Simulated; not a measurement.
# SbW3: one candidate structure, part 3 of 4

Aim: relax SbW3 from this start, A15 type (Pm-3n, No. 223), and see where it ends.

DFT PBE, scalar-relativistic, plane waves, PAW. The steps go on from the part before.

### 4 The relaxation (candidate A)

The input, input.yaml:

```yaml
crystal:
  lattice:
    - [5.1464243114, 0.0, 0.0]
    - [0.0, 5.1464243114, 0.0]
    - [0.0, 0.0, 5.1464243114]
  atoms:
    - { symbol: Sb, position: [0.0, 0.0, 0.0] }
    - { symbol: Sb, position: [0.5, 0.5, 0.5] }
    - { symbol: W, position: [0.0, 0.5, 0.25] }
    - { symbol: W, position: [0.0, 0.5, 0.75] }
    - { symbol: W, position: [0.25, 0.0, 0.5] }
    - { symbol: W, position: [0.75, 0.0, 0.5] }
    - { symbol: W, position: [0.5, 0.75, 0.0] }
    - { symbol: W, position: [0.5, 0.25, 0.0] }
basis:
  ecutwfc: 420
kpoints:
  mp_grid: { grid: [8, 8, 8] }
hamiltonian:
  xc: pbe
scf:
  occupations: { method: gaussian, width: 0.1 }
output:
  forces: true
  stress: true
  eigenvalues: true
relax:
  adjacent_minimum: "off"
  f_tol: 0.01
  max_steps: 80
  cell: { stress_tol: 0.05 }
```

On the command line:

```bash
$ dft run input.yaml --threads 1 --pin off --max-ram 2560MiB --backend cpu --events-out ev --progress --plain --runs-dir out
```

Standard output:

```text
Warning: RAYON_NUM_THREADS=1 ignored (pool sized by the plan → 1); use --threads N
Engine: dft, x86_64-unknown-linux-gnu
Pseudopotentials: kind: paw
Pseudopotential: Sb, paw, valence charge 15, recommended cutoff 420 eV (normal), Sb.paw
Pseudopotential: W, paw, valence charge 14, recommended cutoff 420 eV (normal), W.paw
Functional definition: PBE
  parameter kappa = 0.804
  parameter beta = 0.06672455060314922
  exchange = pbe_x(kappa = kappa, mu = beta*pi^2/3)
  correlation = pbe_c(beta = beta)
Crystal: 8 atoms, lattice volume = 136.307 Å³
Basis set: ecut = 420 eV, 2601 PW (Γ), exchange–correlation on 72×72×72 points (8 copies of the dense FFT grid, shifted against one another)
Bands: 69, of which v1, the nominal top of the filled ones, is band 57 counted from 1 (56 counted from 0)
Symmetry: 48 space group operations
Space group: Pm-3n (ITA 223), of the structure as read, at distance tolerance 5.1e-5 Å
k-points: 35 of 512
Non-local potential: Sb, projectors of the file, l = 0: 2, l = 1: 2, l = 2: 2, l = 3: 2
Non-local potential: W, projectors of the file, l = 0: 3, l = 1: 2, l = 2: 2, l = 3: 1
PAW form: soft (Blöchl's): semilocal exchange-correlation on the pseudo side does not see the compensation charge
PAW one-centre angular grid: Sb, 590 points (default); XC on 64 Gauss nodes
PAW one-centre angular grid: W, 590 points (default); XC on 64 Gauss nodes
Initial density: superposition of atomic densities (neutral atoms: chi_scale 0, normalization atom), corrected by the library's trained network
Initial wavefunctions: pseudopotential atomic-orbital guess
Functional: x = pbe(κ = 0.804, μ = 0.2195149727645171), c = pbe(β = 0.06672455060314922)
SCF iter   1: F=—  HF=-75273.770831 eV  |F-HF|=—  |Δ(HF+E_count)|=         —  Δρ=6.53e-3  dr2=4.45e-2  ethr=1.77e-3  ⟨swp⟩=5.9  Hψ=9473  notcnv=0
preconditioner: auto → Kerker (q_TF=auto, 2.648 Å⁻¹)  [metal: Δε(μ)=0.030 eV  Ē_g=5.964 eV  σ=0.100 eV  W_gap=0.17  n_scr=32 (ndim 8)  ℏωp=21.6 eV  f_vac=0.000  D(μ)=4.26/eV (n_scr^D=26)]
SCF iter   2: F=—  HF=-75273.762261 eV  |F-HF|=—  |Δ(HF+E_count)|=   8.57e-3  Δρ=3.86e-3  dr2=1.59e-2  ethr=3.91e-5  ⟨swp⟩=1.1  Hψ=2802  notcnv=0
SCF iter   3: F=—  HF=-75273.758447 eV  |F-HF|=—  |Δ(HF+E_count)|=   3.81e-3  Δρ=4.16e-4  dr2=1.49e-4  ethr=1.39e-5  ⟨swp⟩=2.0  Hψ=2956  notcnv=0
SCF iter   4: F=—  HF=-75273.758430 eV  |F-HF|=—  |Δ(HF+E_count)|=   1.63e-5  Δρ=1.03e-4  dr2=1.01e-5  ethr=1.30e-7  ⟨swp⟩=2.3  Hψ=4209  notcnv=0
SCF iter   5: F=—  HF=-75273.758281 eV  |F-HF|=—  |Δ(HF+E_count)|=   1.50e-4  Δρ=1.84e-5  dr2=4.18e-7  ethr=8.84e-9  ⟨swp⟩=2.7  Hψ=3469  notcnv=0
SCF iter   6: F=-75273.758281 eV  HF=-75273.758281 eV  |F-HF|=2.17e-9  |Δ(HF+E_count)|=   4.80e-8  Δρ=3.89e-6  dr2=1.51e-8  ethr=8.77e-11  ⟨swp⟩=9.5  Hψ=9624  notcnv=0
SCF 1 converged in 6 iterations: F = -75273.758281 eV  dr2 = 1.51e-8
relax step   1: F+E_penalty+E_count = -75273.75828078 eV  Δ(F+E_penalty+E_count) = +0.000e0 eV  max|allowed force component| = 6.361e-18 eV/Å  Δτ_max = 0.0000 Å  P = -0.182 GPa  Ω = 136.307 Å³  (6 SCF iters, dr2 threshold 1.00e-7 eV, accepted)
Crystal: 8 atoms, lattice volume = 135.875 Å³
Initial density: handed on by an earlier stage of this run
Initial wavefunctions: those handed on with the density
iter 1 solved again at ethr=4.71e-8 eV; its pass at ethr=3.10e-3 eV (dr2=5.37e-5 eV) is discarded
SCF iter   1: F=—  HF=-75273.758095 eV  |F-HF|=—  |Δ(HF+E_count)|=         —  Δρ=1.54e-4  dr2=5.07e-5  ethr=4.71e-8  ⟨swp⟩=3.0  Hψ=11078  notcnv=0
preconditioner: auto → Kerker (q_TF=auto, 2.650 Å⁻¹)  [metal: Δε(μ)=0.029 eV  Ē_g=5.967 eV  σ=0.100 eV  W_gap=0.16  n_scr=32 (ndim 8)  ℏωp=21.6 eV  f_vac=0.000  D(μ)=4.13/eV (n_scr^D=26)]
SCF iter   2: F=—  HF=-75273.757946 eV  |F-HF|=—  |Δ(HF+E_count)|=   1.49e-4  Δρ=9.49e-5  dr2=2.00e-5  ethr=4.44e-8  ⟨swp⟩=1.2  Hψ=2426  notcnv=0
SCF iter   3: F=—  HF=-75273.757941 eV  |F-HF|=—  |Δ(HF+E_count)|=   5.44e-6  Δρ=1.22e-5  dr2=2.97e-7  ethr=1.76e-8  ⟨swp⟩=2.0  Hψ=3201  notcnv=0
iter 4 did not close the SCF: its close was put off for the readings that it lacked (scf_convergence_deferred on its scf_iter line)
SCF iter   4: F=-75273.757941 eV  HF=-75273.757941 eV  |F-HF|=5.59e-9  |Δ(HF+E_count)|=   9.80e-8  Δρ=2.10e-6  dr2=6.17e-9  ethr=2.61e-10  ⟨swp⟩=3.0  Hψ=4674  notcnv=0
iter 5 did not close the SCF: its close was put off for the readings that it lacked (scf_convergence_deferred on its scf_iter line)
SCF iter   5: F=-75273.757941 eV  HF=-75273.757941 eV  |F-HF|=4.51e-10  |Δ(HF+E_count)|=   3.99e-9  Δρ=7.03e-7  dr2=7.16e-10  ethr=5.41e-12  ⟨swp⟩=2.0  Hψ=3547  notcnv=0
SCF iter   6: F=-75273.757941 eV  HF=-75273.757941 eV  |F-HF|=0.00e0  |Δ(HF+E_count)|=  2.33e-10  Δρ=1.42e-7  dr2=2.12e-11  ethr=1.00e-12  ⟨swp⟩=1.7  Hψ=6103  notcnv=0
SCF 2 converged in 6 iterations: F = -75273.757941 eV  dr2 = 2.12e-11
relax step   2: F+E_penalty+E_count = -75273.75794068 eV  Δ(F+E_penalty+E_count) = +3.401e-4 eV  max|allowed force component| = 5.913e-17 eV/Å  Δτ_max = 0.0000 Å  P = +0.580 GPa  Ω = 135.875 Å³  energy of the carried Pulay correction = +1.930e-4 eV  (6 SCF iters, dr2 threshold 8.29e-8 eV, rejected (line search))
Crystal: 8 atoms, lattice volume = 136.203 Å³
iter 1 solved again at ethr=2.77e-8 eV; its pass at ethr=3.10e-3 eV (dr2=3.16e-5 eV) is discarded
SCF iter   1: F=—  HF=-75273.758540 eV  |F-HF|=—  |Δ(HF+E_count)|=         —  Δρ=1.18e-4  dr2=3.02e-5  ethr=2.77e-8  ⟨swp⟩=3.0  Hψ=11087  notcnv=0
preconditioner: auto → Kerker (q_TF=auto, 2.649 Å⁻¹)  [metal: Δε(μ)=0.029 eV  Ē_g=5.953 eV  σ=0.100 eV  W_gap=0.16  n_scr=32 (ndim 8)  ℏωp=21.6 eV  f_vac=0.000  D(μ)=4.15/eV (n_scr^D=26)]
SCF iter   2: F=—  HF=-75273.758402 eV  |F-HF|=—  |Δ(HF+E_count)|=   1.38e-4  Δρ=7.29e-5  dr2=1.18e-5  ethr=2.65e-8  ⟨swp⟩=1.3  Hψ=2428  notcnv=0
SCF iter   3: F=—  HF=-75273.758389 eV  |F-HF|=—  |Δ(HF+E_count)|=   1.25e-5  Δρ=9.43e-6  dr2=1.84e-7  ethr=1.04e-8  ⟨swp⟩=2.0  Hψ=3201  notcnv=0
SCF iter   4: F=—  HF=-75273.758386 eV  |F-HF|=—  |Δ(HF+E_count)|=   3.13e-6  Δρ=1.60e-6  dr2=3.25e-9  ethr=1.61e-10  ⟨swp⟩=3.0  Hψ=4643  notcnv=0
SCF iter   5: F=—  HF=-75273.758386 eV  |F-HF|=—  |Δ(HF+E_count)|=   2.24e-9  Δρ=5.62e-7  dr2=4.35e-10  ethr=2.85e-12  ⟨swp⟩=2.0  Hψ=3509  notcnv=0
SCF iter   6: F=-75273.758386 eV  HF=-75273.758386 eV  |F-HF|=1.46e-11  |Δ(HF+E_count)|=  1.31e-10  Δρ=1.07e-7  dr2=1.20e-11  ethr=1.00e-12  ⟨swp⟩=5.2  Hψ=7969  notcnv=0
SCF 3 converged in 6 iterations: F = -75273.758386 eV  dr2 = 1.20e-11
relax step   3: F+E_penalty+E_count = -75273.75838603 eV  Δ(F+E_penalty+E_count) = -1.053e-4 eV  max|allowed force component| = 4.798e-17 eV/Å  Δτ_max = 0.0000 Å  P = -0.001 GPa  Ω = 136.203 Å³  energy of the carried Pulay correction = +4.618e-5 eV  (6 SCF iters, accepted)
Initial wavefunctions: pseudopotential atomic-orbital guess (no wavefunctions were taken with the density)
iter 1 solved again at ethr=3.58e-9 eV; its pass at ethr=3.10e-3 eV (dr2=4.08e-6 eV) is discarded
SCF iter   1: F=—  HF=-75273.758477 eV  |F-HF|=—  |Δ(HF+E_count)|=         —  Δρ=2.14e-6  dr2=1.06e-9  ethr=3.58e-9  ⟨swp⟩=4.1  Hψ=17394  notcnv=0
preconditioner: auto → Kerker (q_TF=auto, 2.649 Å⁻¹)  [metal: Δε(μ)=0.029 eV  Ē_g=5.952 eV  σ=0.100 eV  W_gap=0.16  n_scr=32 (ndim 8)  ℏωp=21.6 eV  f_vac=0.000  D(μ)=4.15/eV (n_scr^D=26)]
SCF iter   2: F=—  HF=-75273.758332 eV  |F-HF|=—  |Δ(HF+E_count)|=   1.45e-4  Δρ=1.21e-6  dr2=3.14e-10  ethr=1.00e-12  ⟨swp⟩=3.1  Hψ=5235  notcnv=0
iter 3 did not close the SCF: its close was put off for the readings that it lacked (scf_convergence_deferred on its scf_iter line)
SCF iter   3: F=-75273.758332 eV  HF=-75273.758332 eV  |F-HF|=5.82e-11  |Δ(HF+E_count)|=  1.60e-10  Δρ=4.29e-7  dr2=4.09e-11  ethr=1.00e-12  ⟨swp⟩=1.0  Hψ=2415  notcnv=0
iter 4 did not close the SCF: its close was put off for the readings that it lacked (scf_convergence_deferred on its scf_iter line)
SCF iter   4: F=-75273.758332 eV  HF=-75273.758332 eV  |F-HF|=2.91e-11  |Δ(HF+E_count)|=  5.82e-11  Δρ=3.28e-8  dr2=9.24e-13  ethr=1.00e-12  ⟨swp⟩=1.0  Hψ=2415  notcnv=0
iter 5 did not close the SCF: its close was put off for the readings that it lacked (scf_convergence_deferred on its scf_iter line)
SCF iter   5: F=-75273.758332 eV  HF=-75273.758332 eV  |F-HF|=1.46e-11  |Δ(HF+E_count)|=    0.00e0  Δρ=1.50e-8  dr2=1.31e-13  ethr=1.00e-12  ⟨swp⟩=1.0  Hψ=2415  notcnv=0
iter 6 did not close the SCF: its close was put off for the readings that it lacked (scf_convergence_deferred on its scf_iter line)
SCF iter   6: F=-75273.758332 eV  HF=-75273.758332 eV  |F-HF|=1.46e-11  |Δ(HF+E_count)|=    0.00e0  Δρ=7.17e-9  dr2=2.01e-14  ethr=1.00e-12  ⟨swp⟩=1.0  Hψ=2415  notcnv=0
SCF iter   7: F=-75273.758332 eV  HF=-75273.758332 eV  |F-HF|=0.00e0  |Δ(HF+E_count)|=  1.46e-11  Δρ=3.39e-9  dr2=4.18e-15  ethr=1.00e-12  ⟨swp⟩=1.1  Hψ=4975  notcnv=0
SCF 4 converged in 7 iterations: F = -75273.758332 eV  dr2 = 4.18e-15
relax step   4: F+E_penalty+E_count = -75273.75833204 eV  Δ(F+E_penalty+E_count) = +5.399e-5 eV  max|allowed force component| = 5.045e-17 eV/Å  Δτ_max = 0.0000 Å  P = -0.001 GPa  Ω = 136.203 Å³  stress off target by 5.49e-4 GPa  SCF on the basis re-selected at this cell (its energy is not comparable with the rows above)  (7 SCF iters)
basis re-selected at this cell: Δ(F+E_penalty+E_count) = +5.399e-5 eV, ΔP = +0.000 GPa vs the last step (what re-selecting the basis moved, of the pressure what is left beyond the Pulay correction that the steps carried, after the strain that the cell walked since its last selection, with what the two solves' SCF thresholds leave and, on support functions, any second-order correction that the steps lacked; it is no measure of the basis error at this ecutwfc). This SCF's stress stands 5.49e-4 GPa from its target on what of the cell is left free (relax.cell.stress_tol is 5.00e-2 GPa) and its largest allowed force component is 5.05e-17 eV/Å (relax.f_tol is 1.00e-2 eV/Å): within both
SCF converged after 7 iterations
Free energy (F): -75273.758332 eV
Harris-Foulkes:  -75273.758332 eV  (|F-HF|=0.00e0)
Internal energy: -75273.737577 eV  (E = F + TS)
E sigma→0 (E₀):  -75273.747955 eV
Entropy (-TS):   -0.020755 eV (-2.594 meV/atom)
Fermi energy:    21.262712 eV
--- Per-component energies (eV) ---
  E_band       = -665.352581
  E_kinetic    = 3126.334755
  E_local      = -6086.291374  (includes V_loc(G=0)·N_el)
  E_nonlocal   = 742.326529
  E_hartree    = 2469.854368
  E_xc         = -1879.860330
  E_vxc        = -1627.901983  (∫ρ·V_xc dr)
  E_paw        = -60538.285062  (= ΣΔE_a)
  E_vpaw       = -1759.528880  (= ΣTr[D̂ρ^β])
  E_aug_tail   = -0.000361  (compensation charges beyond the density's cutoff)
  E_ewald      = -13107.816101
  E_smearing   = -0.020755  (= −TS)
  E_closure    = -0.000000  (closes the sum)
  Σ components = -75273.758332   (vs F -75273.758332, Δ=0.00e0)
--- Forces (eV/Å), atoms counted from 1 ---
  atom   1  Sb    -0.00000000     0.00000000    -0.00000000
  atom   2  Sb     0.00000000    -0.00000000    -0.00000000
  atom   3  W     -0.00000000     0.00000000     0.00000000
  atom   4  W      0.00000000     0.00000000    -0.00000000
  atom   5  W     -0.00000000     0.00000000     0.00000000
  atom   6  W      0.00000000     0.00000000    -0.00000000
  atom   7  W     -0.00000000     0.00000000    -0.00000000
  atom   8  W      0.00000000     0.00000000    -0.00000000
  max |Σ_I F_I| component: 4.28e-17 eV/Å
--- Stress (GPa, compression-positive) ---
       -0.000549      -0.000000      -0.000000
       -0.000000      -0.000549       0.000000
       -0.000000       0.000000      -0.000549
  P = ⅓ Tr σ = -0.0005 GPa (-0.005 kbar)
--- Band table (eV; the first three rows and the last of 35) ---
  k-point 0: bands = ["-53.1934", "-53.1654", "-53.1654", "-53.0490", "-53.0490", "-53.0490", "-18.1599", "-18.1599", "-18.0426", "-17.6579", "-17.6579", "-17.6579", "-17.3739", "-17.3739", "-17.3739", "-17.3662", "-17.3662", "-17.3662", "-17.2867", "-17.2867", "-17.2867", "-16.6026", "-16.6026", "-16.6026", "-8.7927", "-8.7927", "-8.7836", "-8.7836", "-8.7747", "-8.7747", "-8.7747", "-8.7739", "-8.7739", "-8.7739", "8.0423", "9.8156", "14.9213", "14.9213", "14.9213", "15.4416", "15.4416", "15.4416", "15.7320", "15.7320", "16.6011", "17.1667", "17.1667", "17.1667", "17.8788", "18.6610", "18.6610", "18.6610", "19.2818", "19.2818", "20.5096", "22.0827", "22.0827", "22.0827", "22.5651", "22.5651", "23.3424", "23.3424", "23.7103", "23.7103", "23.7103", "23.8521", "23.8521", "23.8521", "24.1571"]
  k-point 1: bands = ["-53.1913", "-53.1662", "-53.1621", "-53.0538", "-53.0490", "-53.0490", "-18.1581", "-18.1327", "-18.0218", "-17.6563", "-17.6563", "-17.6451", "-17.3960", "-17.3960", "-17.3768", "-17.3707", "-17.3417", "-17.3417", "-17.2906", "-17.2906", "-17.2901", "-16.6655", "-16.6028", "-16.6028", "-8.7925", "-8.7919", "-8.7839", "-8.7835", "-8.7756", "-8.7756", "-8.7747", "-8.7741", "-8.7741", "-8.7740", "8.1371", "9.7895", "14.7841", "14.9507", "14.9507", "14.9686", "15.4888", "15.4888", "15.7891", "16.0776", "16.8299", "17.1764", "17.1827", "17.1827", "17.9221", "18.6525", "18.6708", "18.6708", "19.3147", "19.3167", "20.7808", "21.8206", "22.0020", "22.0020", "22.4191", "22.6708", "23.0797", "23.1845", "23.5264", "23.5264", "23.6710", "23.6710", "23.7237", "23.9317", "23.9519"]
  k-point 2: bands = ["-53.1863", "-53.1684", "-53.1515", "-53.0673", "-53.0490", "-53.0490", "-18.1527", "-18.1135", "-17.9006", "-17.6525", "-17.6525", "-17.6100", "-17.4139", "-17.4139", "-17.4069", "-17.3613", "-17.3190", "-17.3190", "-17.2996", "-17.2985", "-17.2985", "-16.8419", "-16.6031", "-16.6031", "-8.7916", "-8.7898", "-8.7848", "-8.7834", "-8.7784", "-8.7784", "-8.7747", "-8.7741", "-8.7740", "-8.7740", "8.4036", "9.6991", "14.3412", "14.3417", "15.0044", "15.0044", "15.6323", "15.6323", "16.1526", "16.6984", "17.1568", "17.2361", "17.2624", "17.2624", "18.0427", "18.6085", "18.6085", "18.6169", "19.3073", "19.3108", "21.0094", "21.5771", "21.8335", "21.8335", "22.4536", "22.6091", "22.7423", "22.8941", "23.0721", "23.0721", "23.1981", "23.4735", "23.4735", "24.1050", "24.1694"]
  k-point 34: bands = ["-53.1122", "-53.1122", "-53.1122", "-53.1122", "-53.1122", "-53.1122", "-17.6018", "-17.6018", "-17.4932", "-17.4932", "-17.4932", "-17.4932", "-17.4932", "-17.4932", "-17.3393", "-17.3393", "-17.3393", "-17.3393", "-17.3189", "-17.3189", "-17.3189", "-17.3189", "-17.3189", "-17.3189", "-8.7838", "-8.7838", "-8.7838", "-8.7838", "-8.7820", "-8.7820", "-8.7820", "-8.7820", "-8.7820", "-8.7820", "9.9304", "9.9304", "14.6774", "14.6774", "14.6774", "14.6774", "14.6774", "14.6774", "17.7564", "17.7564", "17.7564", "17.7564", "17.7564", "17.7564", "19.3945", "19.3945", "19.3945", "19.3945", "19.4124", "19.4124", "19.4124", "19.4124", "19.4124", "19.4124", "22.2343", "22.2343", "22.2343", "22.2343", "22.2343", "22.2343", "22.9737", "22.9737", "22.9737", "22.9737", "22.9737"]
--- Relaxed structure (3 steps of the walk, 2 accepted, 1 SCFs on fresh bases) ---
  F+E_penalty+E_count = -75273.75833204 eV   max|allowed force component| = 5.045e-17 eV/Å   (the final SCF, on the basis selected at the relaxed cell)
  cell:  # Å, volume = 136.2031 Å³
    - [5.145121771584493, 0.0, -6.419766481290787e-35]
    - [0.0, 5.145121771584493, 0.0]
    - [0.0, 0.0, 5.145121771584493]
  atoms:
    - { symbol: Sb, position: [-6.030021813974052e-37, 8.146620379990196e-37, -5.542747323955946e-37] }
    - { symbol: Sb, position: [0.5, 0.5, 0.5] }
    - { symbol: W, position: [1.7359153706895e-36, 0.5, 0.25] }
    - { symbol: W, position: [1.7359153706895e-36, 0.5, 0.7499999999999999] }
    - { symbol: W, position: [0.25, -3.3758985761566854e-36, 0.5] }
    - { symbol: W, position: [0.7499999999999999, -2.4013495961204746e-36, 0.5] }
    - { symbol: W, position: [0.5, 0.7499999999999999, -5.542747323955939e-37] }
    - { symbol: W, position: [0.5, 0.25, -5.542747323955939e-37] }
```

Wall time 1.9 min (1 thread of AMD EPYC 7R43 (Zen 3), shared host); peak memory 0.61 GiB.

Step by step:

```
step  E - E(step 1) (eV/cell)  largest force component (eV/Å)  pressure (GPa)  volume (Å³)
   1                   0.0000                          0.0000           -0.18       136.31
   2                   0.0003                          0.0000            0.58       135.87
   3                  -0.0001                          0.0000            0.00       136.20
   4                  -0.0001                          0.0000            0.00       136.20
```

Step 1 is the start. Step 4 repeats the geometry before it on a plane-wave basis chosen anew for that cell, so its energy need not be comparable with the rows above. Step 2 was tried and not accepted.

|  | before | after | change |
| --- | --- | --- | --- |
| a (Å) | 5.146 | 5.145 | 0.0 % |
| b (Å) | 5.146 | 5.145 | 0.0 % |
| c (Å) | 5.146 | 5.145 | 0.0 % |
| volume (Å³/atom) | 17.04 | 17.03 | -0.1 % |
| shortest distance (Å) | 2.573 | 2.573 | 0.0 % |
| space group (0.01 Å) | Pm-3n | Pm-3n | same |

The run keeps the 48 symmetry operations of the start, so it could not have lowered the symmetry.

### 5 Changing settings: occupations.method cold, chi_scale 0.0

Edit input.yaml of step 4 so:

```diff
@@ -2,5 +2,5 @@
   lattice:
-    - [5.1464243114, 0.0, 0.0]
-    - [0.0, 5.1464243114, 0.0]
-    - [0.0, 0.0, 5.1464243114]
+    - [5.1451217716, 0.0, 0.0]
+    - [0.0, 5.1451217716, 0.0]
+    - [0.0, 0.0, 5.1451217716]
   atoms:
@@ -21,11 +21,7 @@
 scf:
-  occupations: { method: gaussian, width: 0.1 }
+  occupations: { method: cold, width: 0.1 }
+  initial_density: { chi_scale: 0.0 }
 output:
   forces: true
+  eigenvalues: true
   stress: true
-  eigenvalues: true
-relax:
-  adjacent_minimum: "off"
-  f_tol: 0.01
-  max_steps: 80
-  cell: { stress_tol: 0.05 }
```

On the command line:

```bash
$ dft run input.yaml --threads 1 --pin off --max-ram 2560MiB --backend cpu --events-out ev --progress --plain --runs-dir out
```

Standard output, shortened:

```text
Warning: RAYON_NUM_THREADS=1 ignored (pool sized by the plan → 1); use --threads N
[...]
Pseudopotentials: kind: paw
Pseudopotential: Sb, paw, valence charge 15, recommended cutoff 420 eV (normal), Sb.paw
Pseudopotential: W, paw, valence charge 14, recommended cutoff 420 eV (normal), W.paw
Functional definition: PBE
[...]
Crystal: 8 atoms, lattice volume = 136.203 Å³
[...]
  atom   5  W      0.00000000     0.00000000     0.00000000
  atom   6  W      0.00000000    -0.00000000     0.00000000
  atom   7  W     -0.00000000     0.00000000    -0.00000000
  atom   8  W      0.00000000    -0.00000000    -0.00000000
[...]
--- Stress (GPa, compression-positive) ---
       -0.022040       0.000000       0.000000
       -0.000000      -0.022040       0.000000
        0.000000       0.000000      -0.022040
  P = ⅓ Tr σ = -0.0220 GPa (-0.220 kbar)
--- Band table (eV; the first three rows and the last of 35) ---
[...]
```

It took 25 s on 1 thread of AMD EPYC 7R43 (Zen 3), shared host; peak memory 0.57 GiB.

| run | ending | energy change | pressure (GPa) | gap (eV) | force (eV/Å) | cycles | time |
| --- | --- | --- | --- | --- | --- | --- | --- |
| step 4 | converged | 0 | 0.0 | 0.00 | 0.00 | - | 1.9 min |
| variant | converged | -0.1 meV/atom (σ→0) | 0.0 | 0.00 | 0.00 | 7 | 25 s |

Changing the smearing and start hardly moves the energy: -0.1 meV/atom.

### 6 Stability test: the unmoved cell on a coarse mesh (candidate A)

Edit input.yaml of step 4 so:

```diff
@@ -2,5 +2,5 @@
   lattice:
-    - [5.1464243114, 0.0, 0.0]
-    - [0.0, 5.1464243114, 0.0]
-    - [0.0, 0.0, 5.1464243114]
+    - [5.1451217716, 0.0, 0.0]
+    - [0.0, 5.1451217716, 0.0]
+    - [0.0, 0.0, 5.1451217716]
   atoms:
@@ -17,3 +17,3 @@
 kpoints:
-  mp_grid: { grid: [8, 8, 8] }
+  mp_grid: { grid: [6, 6, 6] }
 hamiltonian:
@@ -26,6 +26 @@
   eigenvalues: true
-relax:
-  adjacent_minimum: "off"
-  f_tol: 0.01
-  max_steps: 80
-  cell: { stress_tol: 0.05 }
```

On the command line:

```bash
$ dft run input.yaml --threads 1 --pin off --max-ram 2560MiB --backend cpu --events-out ev --progress --plain --runs-dir out
```

Standard output, shortened:

```text
Warning: RAYON_NUM_THREADS=1 ignored (pool sized by the plan → 1); use --threads N
[...]
Pseudopotentials: kind: paw
Pseudopotential: Sb, paw, valence charge 15, recommended cutoff 420 eV (normal), Sb.paw
Pseudopotential: W, paw, valence charge 14, recommended cutoff 420 eV (normal), W.paw
Functional definition: PBE
[...]
Crystal: 8 atoms, lattice volume = 136.203 Å³
[...]
  atom   5  W      0.00000000     0.00000000     0.00000000
  atom   6  W      0.00000000    -0.00000000     0.00000000
  atom   7  W     -0.00000000     0.00000000    -0.00000000
  atom   8  W      0.00000000     0.00000000     0.00000000
[...]
--- Stress (GPa, compression-positive) ---
        0.017552      -0.000000       0.000000
       -0.000000       0.017552       0.000000
        0.000000       0.000000       0.017552
  P = ⅓ Tr σ = 0.0176 GPa (0.176 kbar)
--- Band table (eV; the first three rows and the last of 20) ---
[...]
```

It took 11 s on 1 thread of AMD EPYC 7R43 (Zen 3), shared host; peak memory 0.52 GiB.

[end of part 3 of 4]
